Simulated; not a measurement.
This session for a comparison of dispersion corrections of C₂H₈BOP, SMILES CCOBP with the DFT code, driven from Python holds a mistake.

`c2h8bop.xyz`
```text
13

C     2.02830    0.86180   -0.09720
C     0.71240    0.14120   -0.34950
O     0.21050   -0.34100    0.87630
B    -1.05780   -1.04560    0.62460
P    -2.73640   -0.10640    0.78580
H     2.43560    1.24770   -1.05560
H     1.86770    1.71530    0.59530
H     2.76520    0.16220    0.35140
H     0.91170   -0.69510   -1.06140
H     0.00810    0.87080   -0.81520
H    -1.05230   -2.20530    0.39830
H    -2.57940    0.59240   -0.47790
H    -3.51360   -1.19810    0.22490
```

The cells in order, each with its output:

```python
import dft
```

```python
c2h8bop = dft.Crystal.molecule_from_extxyz("c2h8bop.xyz")
```

```python
setup = c2h8bop.basis(gaussian="def2-SVP")
for name in ["pbe0", "b3lyp"]:
    for correction in ("d3bj", "d4"):
        report = setup.functional(name, dispersion=correction).run(threads=1, backend="cpu").report
        print(f"{name:8s} {correction:5s} total {report['free_energy_ev']:.5f} eV, of which dispersion {1000 * report['dispersion']['energy']['ev']:.2f} meV")
```

    Traceback (most recent call last):
      File "<cell 3>", line 1, in <module>
        setup = c2h8bop.basis(gaussian="def2-SVP")
                ^^^^^^^^^^^^^
    AttributeError: 'Crystal' object has no attribute 'basis'

What is wrong, and how is it mended?

The fault: settings are called on the crystal, without .calculation(). The change:

```diff
--- before
+++ after
@@
 # %%
-setup = c2h8bop.basis(gaussian="def2-SVP")
+setup = c2h8bop.calculation().basis(gaussian="def2-SVP")
 for name in ["pbe0", "b3lyp"]:
```

Run as a notebook:

(earlier cells as before)

**Cell 3**
```python
setup = c2h8bop.calculation().basis(gaussian="def2-SVP")
for name in ["pbe0", "b3lyp"]:
    for correction in ("d3bj", "d4"):
        report = setup.functional(name, dispersion=correction).run(threads=1, backend="cpu").report
        print(f"{name:8s} {correction:5s} total {report['free_energy_ev']:.5f} eV, of which dispersion {1000 * report['dispersion']['energy']['ev']:.2f} meV")
```
Output:
```text
pbe0     d3bj  total -14200.86547 eV, of which dispersion -218.20 meV
pbe0     d4    total -14200.85129 eV, of which dispersion -204.02 meV
b3lyp    d3bj  total -14211.22264 eV, of which dispersion -431.86 meV
b3lyp    d4    total -14211.17567 eV, of which dispersion -384.89 meV
```

Total energies depend on the basis set; only differences at equal settings carry meaning. The geometry is a force-field or estimated start, not a minimum of this method, and the basis set is short of its limit. D4 holds the three-body term, and d3bj doesn't. b3lyp holds the VWN-RPA fit, as in Gaussian; the form of ORCA and Turbomole is b3lyp5. Timing: 11 s on 1 thread of Arm Neoverse V2 (shared host), peak memory 0.27 GiB.
